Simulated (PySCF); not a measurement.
# C₃H₆BCl₂N: a tour of settings

Which settings matter for C₃H₆BCl₂N (`CC#[N+][B@@H-](Cl)CCl`)?

Computed with PySCF 2.14.0, with density-fitted response routines of our own, on a single molecule in the gas phase. Atoms are numbered from 0 throughout.

### 1 Starting geometry

13 atoms, charge 0, multiplicity 1; geometry from: GFN2-xTB.

Bonds of the start (Å): C0–C1 1.42, C1–N2 1.15, N2–B3 1.48, B3–Cl4 1.86, B3–C5 1.63, C5–Cl6 1.79, C0–H7 1.09, C0–H8 1.09, C0–H9 1.09, B3–H10 1.18, C5–H11 1.09, C5–H12 1.09.

### 2 Shielding tensors: PBE0/pcSseg-1

Job settings and geometry (Å):

```
{"job": {"kind": "nmr", "xc": "PBE0", "basis": "pcSseg-1"}, "charge": 0, "multiplicity": 1}
C     -2.449872     0.311344     0.761040
C     -1.244986    -0.300273     0.322441
N     -0.274551    -0.801184    -0.028153
B      0.984551    -1.340583    -0.597420
Cl     0.604807    -1.462970    -2.410739
C      2.138508    -0.210571    -0.363229
Cl     2.244407     0.277549     1.354712
H     -3.094091    -0.432476     1.230334
H     -2.965679     0.749469    -0.094038
H     -2.215738     1.094687     1.482612
H      1.193128    -2.401160    -0.119431
H      3.125886    -0.581531    -0.633176
H      1.949243     0.705225    -0.922681
```

With the program's defaults for keys left out, this is: GIAO PBE0/pcSseg-1 NMR shielding, non-relativistic, gas phase.

On the command line:

```sh
OMP_NUM_THREADS=1 python probes_run.py task.json out
```

The driver reads the jobs from task.json and runs them one after another.

The program printed:

```text
coarse grid: 12376 points
cycle   1  E = -1117.2663018188  dE =  8.259e-01  |g| = 4.317e-01  |ddm| = 3.184e+00
cycle   2  E = -1117.1760443952  dE =  9.026e-02  |g| = 8.186e-01  |ddm| = 1.114e+00
cycle   3  E = -1117.3202945417  dE = -1.443e-01  |g| = 1.484e-01  |ddm| = 5.483e-01
cycle   4  E = -1117.3246378792  dE = -4.343e-03  |g| = 4.960e-02  |ddm| = 1.671e-01
cycle   5  E = -1117.3251447025  dE = -5.068e-04  |g| = 8.173e-03  |ddm| = 4.051e-02
cycle   6  E = -1117.3251617026  dE = -1.700e-05  |g| = 1.824e-03  |ddm| = 1.040e-02
cycle   7  E = -1117.3251624980  dE = -7.955e-07  |g| = 3.633e-04  |ddm| = 2.352e-03
final grid: 111552 points
cycle   8  E = -1117.3609551087  dE = -4.024e-05  |g| = 7.280e-03  |ddm| = 2.549e-02
cycle   9  E = -1117.3609514724  dE =  3.636e-06  |g| = 7.949e-03  |ddm| = 1.203e-02
cycle  10  E = -1117.3609659569  dE = -1.448e-05  |g| = 2.349e-03  |ddm| = 7.396e-03
cycle  11  E = -1117.3609670256  dE = -1.069e-06  |g| = 7.650e-04  |ddm| = 1.772e-03
cycle  12  E = -1117.3609671451  dE = -1.195e-07  |g| = 1.410e-04  |ddm| = 5.069e-04
cycle  13  E = -1117.3609671496  dE = -4.527e-09  |g| = 2.777e-05  |ddm| = 1.297e-04
cycle  14  E = -1117.3609671498  dE = -1.839e-10  |g| = 6.026e-06  |ddm| = 3.015e-05
converged SCF energy = -1117.3609671498

GIAO shielding tensors (ppm)
atom      isotropic    diamagn.    paramagn.     s11        s22        s33       span
  0 C      185.809     248.575     -62.766    177.512    177.988    201.928     24.416
  1 C       64.730     271.877    -207.147    -26.905    -20.883    241.979    268.884
  2 N       41.020     331.127    -290.107   -109.779   -104.406    337.246    447.025
  3 B      118.997     184.639     -65.642    108.804    117.398    130.789     21.985
  4 Cl     940.346    1147.947    -207.601    825.153    969.919   1025.965    200.812
  5 C      143.254     250.775    -107.521    114.147    135.744    179.870     65.723
  6 Cl     933.841    1148.232    -214.390    832.085    860.036   1109.404    277.319
  7 H       29.193      25.083       4.111     24.108     26.757     36.715     12.607
  8 H       29.173      26.880       2.293     24.118     27.155     36.246     12.128
  9 H       29.090      27.736       1.355     23.719     27.498     36.054     12.335
 10 H       28.677      28.349       0.328     26.004     28.369     31.657      5.653
 11 H       28.491      29.188      -0.697     22.342     28.881     34.250     11.907
 12 H       29.019      31.473      -2.454     23.397     28.971     34.689     11.291
```

Run time: 25 s. Hardware: 1 thread of Arm Neoverse V1, shared host; peak memory 0.73 GiB.

The references, computed at this level on geometries of the same kind, shield at (ppm): 1H TMS 31.72, 13C TMS 186.9, 15N NH3 267.7, 11B BF3·OEt2 100.1, 35Cl HCl 950. Their shielding less the atom's gives the shift. The references are single molecules in the gas phase, so shifts against H2O, NH3, PH3, H3PO4 or CFCl3 are not on the usual liquid scales and can be off by tens of ppm. Atoms listed in one row are averaged.

| atoms | environment | σ (ppm) | δ (ppm) | δ scaled to CDCl3 |
| --- | --- | --- | --- | --- |
| C1 | nitrilium-type carbon | 64.7 | 122.2 | 117.3 |
| C5 | sp3 CH2 bonded to B and Cl | 143.3 | 43.7 | 40.7 |
| C0 | methyl carbon α to a nitrile | 185.8 | 1.1 | -0.8 |
| H11 | hydrogen on an sp3 CH2 bonded to B and Cl | 28.49 | 3.23 | 3.15 |
| H10 | hydrogen on a boron bonded to C, Cl, N | 28.68 | 3.04 | – |
| H12 | hydrogen on an sp3 CH2 bonded to B and Cl | 29.02 | 2.70 | 2.65 |
| H7, H8, H9 | hydrogen on a methyl carbon α to a nitrile | 29.15 | 2.56 | 2.52 |
| N2 | donor nitrogen of a Lewis adduct | 41.0 | 226.7 | – |
| B3 | boron bonded to C, Cl, N, H | 119.0 | -18.9 | – |
| Cl6 | chlorine bonded to C | 934 | 16 | – |
| Cl4 | chlorine bonded to B | 940 | 9 | – |

The scaled column applies a straight-line fit of computed shieldings to shifts measured in CDCl3, with any fitted terms for Cl, Br or S neighbours (root-mean-square error 0.16 ppm for H, 1.9 ppm for C).

The run also stored atomic charges by several schemes (e):

| atoms | Mulliken | IAO | Hirshfeld | ESP fit |
| --- | --- | --- | --- | --- |
| C0 | -0.18 | -0.46 | -0.06 | -0.56 |
| C1 | 0.23 | 0.28 | 0.21 | 0.53 |
| N2 | -0.29 | 0.01 | -0.01 | -0.23 |
| B3 | 0.28 | -0.05 | 0.02 | 0.15 |
| Cl4 | -0.35 | -0.24 | -0.20 | -0.31 |
| C5 | -0.37 | -0.36 | -0.12 | -0.36 |
| Cl6 | -0.23 | -0.15 | -0.12 | -0.20 |

Mayer bond orders: C0–C1 1.06, C1–N2 2.64, N2–B3 0.70, B3–Cl4 0.89, B3–C5 0.88, C5–Cl6 0.94.

The fields below are evaluated on a grid from the run's orbitals.

Frontier orbitals at PBE0/pcSseg-1, with the share of their density that lies nearest to each atom:

| orbital | energy (eV) | lies on |
| --- | --- | --- |
| HOMO | -7.23 | Cl4 41 %; Cl6 25 %; C5 12 % |
| LUMO | -1.22 | C1 41 %; N2 29 %; H8 9 % |

ELF in a plane through or near 6 of the atoms.

Values, 10 rows by 14 columns:
```
0.00 0.00 0.00 0.00 0.00 0.00 0.00 0.00 0.00 0.00 0.00 0.00 0.00 0.00
0.00 0.00 0.00 0.04 0.35 0.36 0.15 0.01 0.00 0.00 0.00 0.00 0.00 0.00
0.00 0.00 0.00 0.41 0.89 0.90 0.79 0.33 0.00 0.00 0.04 0.00 0.00 0.00
0.00 0.00 0.01 0.05 0.69 0.59 0.76 0.07 0.01 0.45 1.00 0.88 0.00 0.00
0.00 0.00 0.91 0.98 0.44 0.56 0.04 0.29 0.55 0.45 0.95 0.41 0.01 0.00
0.00 0.00 0.71 0.90 0.70 0.71 0.83 0.25 0.34 0.90 0.35 0.75 0.07 0.00
0.00 0.00 0.00 0.01 0.19 0.41 0.34 0.64 0.66 0.26 0.16 0.19 0.01 0.00
0.00 0.00 0.00 0.17 0.60 0.76 0.50 0.04 0.01 0.00 0.00 0.00 0.00 0.00
0.00 0.00 0.00 0.06 0.49 0.68 0.52 0.13 0.00 0.00 0.00 0.00 0.00 0.00
0.00 0.00 0.00 0.00 0.00 0.03 0.01 0.00 0.00 0.00 0.00 0.00 0.00 0.00
```
The map spans 11.7 Å across and 9.5 Å up, centred on the molecule. Atoms in the plane (x, y in Å): C0 (2.6, 0.1), C1 (1.3, -0.2), N2 (0.2, -0.4), B3 (-1.3, -0.7), H9 (2.8, 1.2), H11 (-3.2, 0.5).

log10 of the density (e/Å³) in the same plane.

Ten even steps from '0' (-4.0) to '9' (1.2):
```
0000000001100000000000000000
0000001122221100000000000000
0000012344443220000000000000
0000123456654431000000000000
0000134577776542111222100000
0000235678876543223444320000
0001345678876543345666432000
0012456677765544456777542100
0013467778765556666787643100
0013467788766778888897653200
0012456677777898998887653200
0001234567887888777666543100
0000123466777776665555432100
0000123566776555544333321000
0000124566776543322221100000
0000023456665443211000000000
0000013445554432000000000000
0000002334443321000000000000
0000000122222100000000000000
0000000000100000000000000000
```
The map spans 11.7 Å across and 9.5 Å up, centred on the molecule. Atoms in the plane (x, y in Å): C0 (2.6, 0.1), C1 (1.3, -0.2), N2 (0.2, -0.4), B3 (-1.3, -0.7), H9 (2.8, 1.2), H11 (-3.2, 0.5).

On the surface of density 0.002 e/bohr³ the electrostatic potential runs from -1.41 V near Cl4 to 2.19 V near H7.

### 3 TDDFT and polarisability: PBE0/def2-SVPD

Same as in step 2 but for these lines:

```diff
@@ -1,2 +1,2 @@
-{"job": {"kind": "nmr", "xc": "PBE0", "basis": "pcSseg-1"}, "charge": 0, "multiplicity": 1}
+{"job": {"kind": "uv", "xc": "PBE0", "basis": "def2-SVPD", "nstates": 6, "ntriplets": 2}, "charge": 0, "multiplicity": 1}
 C     -2.449872     0.311344     0.761040
```

Level: TDDFT PBE0/def2-SVPD, vertical, gas phase, core orbitals frozen in the response.

The program printed:

```text
coarse grid: 12376 points
cycle   1  E = -1116.8419469452  dE =  7.710e-01  |g| = 4.253e-01  |ddm| = 7.904e+00
cycle   2  E = -1116.7386313951  dE =  1.033e-01  |g| = 8.358e-01  |ddm| = 1.974e+00
cycle   3  E = -1116.8966427470  dE = -1.580e-01  |g| = 1.362e-01  |ddm| = 1.361e+00
cycle   4  E = -1116.9005808825  dE = -3.938e-03  |g| = 4.540e-02  |ddm| = 2.615e-01
cycle   5  E = -1116.9010429513  dE = -4.621e-04  |g| = 8.539e-03  |ddm| = 1.032e-01
cycle   6  E = -1116.9010639388  dE = -2.099e-05  |g| = 1.508e-03  |ddm| = 3.090e-02
cycle   7  E = -1116.9010645614  dE = -6.226e-07  |g| = 4.970e-04  |ddm| = 5.043e-03
final grid: 111552 points
cycle   8  E = -1117.0166278608  dE = -2.968e-05  |g| = 6.213e-03  |ddm| = 8.587e-02
cycle   9  E = -1117.0166249176  dE =  2.943e-06  |g| = 7.214e-03  |ddm| = 2.866e-02
cycle  10  E = -1117.0166372559  dE = -1.234e-05  |g| = 2.064e-03  |ddm| = 1.136e-02
cycle  11  E = -1117.0166382004  dE = -9.445e-07  |g| = 4.221e-04  |ddm| = 3.216e-03
cycle  12  E = -1117.0166382394  dE = -3.900e-08  |g| = 9.910e-05  |ddm| = 7.371e-04
cycle  13  E = -1117.0166382416  dE = -2.255e-09  |g| = 2.575e-05  |ddm| = 1.841e-04
cycle  14  E = -1117.0166382418  dE = -1.737e-10  |g| = 4.843e-06  |ddm| = 5.317e-05
converged SCF energy = -1117.0166382418

Static polarisability (au): isotropic 89.756, principal 68.446 92.431 108.390

Singlet excitations
state   eV       nm        f      main configurations
  1   4.8459    255.9   0.00023   H->L 0.99
  2   5.1666    240.0   0.04446   H->L+1 0.98
  3   5.4262    228.5   0.00587   H-1->L 0.96
  4   5.6266    220.4   0.00126   H-1->L+1 0.97
  5   5.7467    215.7   0.00051   H-2->L 0.95
  6   5.8785    210.9   0.00424   H-2->L+1 0.79, H-3->L 0.18

Triplet excitations (Tamm-Dancoff, eV): 4.7216 4.8301
```

It took 31 s on 1 thread of Arm Neoverse V1, shared host; peak memory 0.83 GiB.

Frontier orbitals and where they lie:

| orbital | eV | atoms |
| --- | --- | --- |
| HOMO−3 | -8.25 | Cl4 51 %, Cl6 32 %, C5 6 % |
| HOMO−2 | -8.04 | Cl6 69 %, C5 14 %, H12 5 % |
| HOMO−1 | -7.85 | Cl4 64 %, Cl6 17 %, B3 9 % |
| HOMO | -7.30 | Cl4 39 %, Cl6 24 %, C5 14 % |
| LUMO | -1.27 | C1 33 %, N2 32 %, C0 13 % |
| LUMO+1 | -1.13 | C1 33 %, N2 32 %, C0 13 % |
| LUMO+2 | -0.34 | C0 36 %, C1 18 %, H7 11 % |

With each of the 6 states as a Gaussian band of 0.4 eV half-width at 1/e, the curve within the window shown has maxima at 239 nm (ε 2,000) L/(mol cm). Beyond the last state computed it falls off for lack of states. The curve at chosen wavelengths:

nm, ε (L/mol/cm) and a bar:
```
      201        122 ##
      205        200 ###
      208        272 ####
      212        392 ######
      216        562 ########
      219        735 ###########
      223       1028 ################
      226       1280 ###################
      230       1612 ########################
      234       1869 ############################
      237       1974 ##############################
      241       1972 ##############################
      245       1817 ############################
      248       1626 #########################
      252       1318 ####################
      256       1000 ###############
      259        782 ############
      263        537 ########
      267        351 #####
      270        248 ####
      274        150 ##
      277        101 #
      281         57 #
      285         32 
      288         20 
      292         11
```

Leading natural transition orbitals of singlet state 2: the hole lies on Cl4 44 %; Cl6 24 %; C5 12 %; the particle on C1 41 %; N2 30 %; H7 9 %.

Leading natural transition orbitals of singlet state 1: the hole lies on Cl4 40 %; Cl6 20 %; C5 13 %; the particle on C1 41 %; N2 29 %; H8 8 %.

Ground-state properties from the same run:

| property | computed |
| --- | --- |
| dipole moment (D) | 7.52 |
| polarisability (Å³) | 13.30 |
| HOMO–LUMO gap (eV) | 6.03 |
| −ε(HOMO) (eV) | 7.30 |

### 4 NMR shieldings: PBE0/6-311+G(2d,p)

Same as in step 3 but for these lines:

```diff
@@ -1,2 +1,2 @@
-{"job": {"kind": "uv", "xc": "PBE0", "basis": "def2-SVPD", "nstates": 6, "ntriplets": 2}, "charge": 0, "multiplicity": 1}
+{"job": {"kind": "nmr", "xc": "PBE0", "basis": "6-311+G(2d,p)", "pop": false}, "charge": 0, "multiplicity": 1}
 C     -2.449872     0.311344     0.761040
```

Level: GIAO PBE0/6-311+G(2d,p) NMR shielding, non-relativistic, gas phase.

The program printed:

```text
coarse grid: 12376 points
cycle   1  E = -1117.4355892080  dE =  7.885e-01  |g| = 4.532e-01  |ddm| = 4.381e+00
cycle   2  E = -1117.3311425417  dE =  1.044e-01  |g| = 8.575e-01  |ddm| = 1.865e+00
cycle   3  E = -1117.4914913206  dE = -1.603e-01  |g| = 1.548e-01  |ddm| = 8.189e-01
cycle   4  E = -1117.4960042778  dE = -4.513e-03  |g| = 6.063e-02  |ddm| = 3.025e-01
cycle   5  E = -1117.4967695507  dE = -7.653e-04  |g| = 9.509e-03  |ddm| = 6.778e-02
cycle   6  E = -1117.4967929339  dE = -2.338e-05  |g| = 2.182e-03  |ddm| = 1.731e-02
cycle   7  E = -1117.4967940896  dE = -1.156e-06  |g| = 6.536e-04  |ddm| = 4.463e-03
final grid: 111552 points
cycle   8  E = -1117.5051688203  dE = -5.726e-05  |g| = 6.559e-03  |ddm| = 1.012e-01
cycle   9  E = -1117.5051664956  dE =  2.325e-06  |g| = 7.196e-03  |ddm| = 1.526e-02
cycle  10  E = -1117.5051784119  dE = -1.192e-05  |g| = 2.026e-03  |ddm| = 8.915e-03
cycle  11  E = -1117.5051792662  dE = -8.543e-07  |g| = 5.646e-04  |ddm| = 2.182e-03
cycle  12  E = -1117.5051793283  dE = -6.205e-08  |g| = 1.711e-04  |ddm| = 5.242e-04
cycle  13  E = -1117.5051793345  dE = -6.248e-09  |g| = 3.599e-05  |ddm| = 1.937e-04
cycle  14  E = -1117.5051793349  dE = -3.165e-10  |g| = 6.389e-06  |ddm| = 5.838e-05
converged SCF energy = -1117.5051793349

GIAO shielding tensors (ppm)
atom      isotropic    diamagn.    paramagn.     s11        s22        s33       span
  0 C      189.190     244.967     -55.777    181.222    181.772    204.576     23.354
  1 C       68.690     273.824    -205.135    -21.220    -15.497    242.786    264.006
  2 N       46.980     307.200    -260.220   -100.549    -94.681    336.170    436.719
  3 B      120.131     191.081     -70.949    110.504    117.861    132.029     21.525
  4 Cl     930.868    1147.212    -216.344    817.478    948.516   1026.610    209.132
  5 C      145.833     243.630     -97.797    117.054    137.793    182.652     65.598
  6 Cl     918.781    1145.955    -227.174    818.937    839.501   1097.903    278.966
  7 H       29.561      28.915       0.645     24.587     27.290     36.805     12.218
  8 H       29.553      28.930       0.623     24.601     27.734     36.322     11.721
  9 H       29.462      29.554      -0.092     24.219     28.066     36.101     11.882
 10 H       28.616      29.643      -1.026     25.942     28.526     31.381      5.439
 11 H       28.681      29.767      -1.086     22.635     29.300     34.109     11.474
 12 H       29.168      30.525      -1.356     23.611     28.998     34.896     11.285
```

Run time: 29 s. Hardware: 1 thread of Arm Neoverse V1, shared host; peak memory 0.95 GiB.

This run: δ C1 120.2, C5 43.1, C0 -0.3, N2 216.5, H10 3.36, H11 3.29 ppm.

### 5 Ultraviolet spectrum: PBE0/def2-SVPD

Same as in step 4 but for these lines:

```diff
@@ -1,2 +1,2 @@
-{"job": {"kind": "nmr", "xc": "PBE0", "basis": "6-311+G(2d,p)", "pop": false}, "charge": 0, "multiplicity": 1}
+{"job": {"kind": "uv", "xc": "PBE0", "basis": "def2-SVPD", "nstates": 12, "ntriplets": 0, "tda": false, "scf": {"aux": "def2-qzvpp-jkfit"}}, "charge": 0, "multiplicity": 1}
 C     -2.449872     0.311344     0.761040
```

Level: TDDFT PBE0/def2-SVPD, vertical, gas phase, core orbitals frozen in the response.

The program printed:

```text
final grid: 111552 points
cycle   1  E = -1116.9578442230  dE =  7.726e-01  |g| = 4.236e-01  |ddm| = 7.912e+00
cycle   2  E = -1116.8557333033  dE =  1.021e-01  |g| = 8.305e-01  |ddm| = 1.989e+00
cycle   3  E = -1117.0122743575  dE = -1.565e-01  |g| = 1.353e-01  |ddm| = 1.363e+00
cycle   4  E = -1117.0161517058  dE = -3.877e-03  |g| = 4.553e-02  |ddm| = 2.611e-01
cycle   5  E = -1117.0166184289  dE = -4.667e-04  |g| = 8.434e-03  |ddm| = 1.020e-01
cycle   6  E = -1117.0166389552  dE = -2.053e-05  |g| = 1.474e-03  |ddm| = 2.968e-02
cycle   7  E = -1117.0166395653  dE = -6.102e-07  |g| = 4.402e-04  |ddm| = 4.868e-03
cycle   8  E = -1117.0166396132  dE = -4.788e-08  |g| = 1.433e-04  |ddm| = 1.034e-03
cycle   9  E = -1117.0166396182  dE = -4.985e-09  |g| = 3.846e-05  |ddm| = 2.616e-04
cycle  10  E = -1117.0166396186  dE = -4.025e-10  |g| = 1.120e-05  |ddm| = 8.786e-05
converged SCF energy = -1117.0166396186

Static polarisability (au): isotropic 89.756, principal 68.446 92.432 108.391

Singlet excitations
state   eV       nm        f      main configurations
  1   4.8459    255.9   0.00023   H->L 0.99
  2   5.1666    240.0   0.04446   H->L+1 0.98
  3   5.4262    228.5   0.00587   H-1->L 0.96
  4   5.6266    220.4   0.00126   H-1->L+1 0.97
  5   5.7467    215.7   0.00050   H-2->L 0.95
  6   5.8785    210.9   0.00424   H-2->L+1 0.79, H-3->L 0.18
  7   5.9175    209.5   0.02385   H-3->L 0.78, H-2->L+1 0.17
  8   6.0292    205.6   0.00290   H-3->L+1 0.96
  9   6.1665    201.1   0.00070   H->L+2 0.98
 10   6.6779    185.7   0.01036   H-4->L 0.51, H-4->L+1 0.26, H-1->L+2 0.13
 11   6.7378    184.0   0.00625   H-1->L+2 0.81, H-4->L+1 0.12
 12   6.8733    180.4   0.04548   H->L+3 0.74
```

Wall time 29 s (1 thread of Arm Neoverse V1, shared host); peak memory 0.8 GiB.

Key values: HOMO -7.30 eV, LUMO -1.27 eV; lowest singlet 4.85 eV.

(Continued in part 2 of 2.)
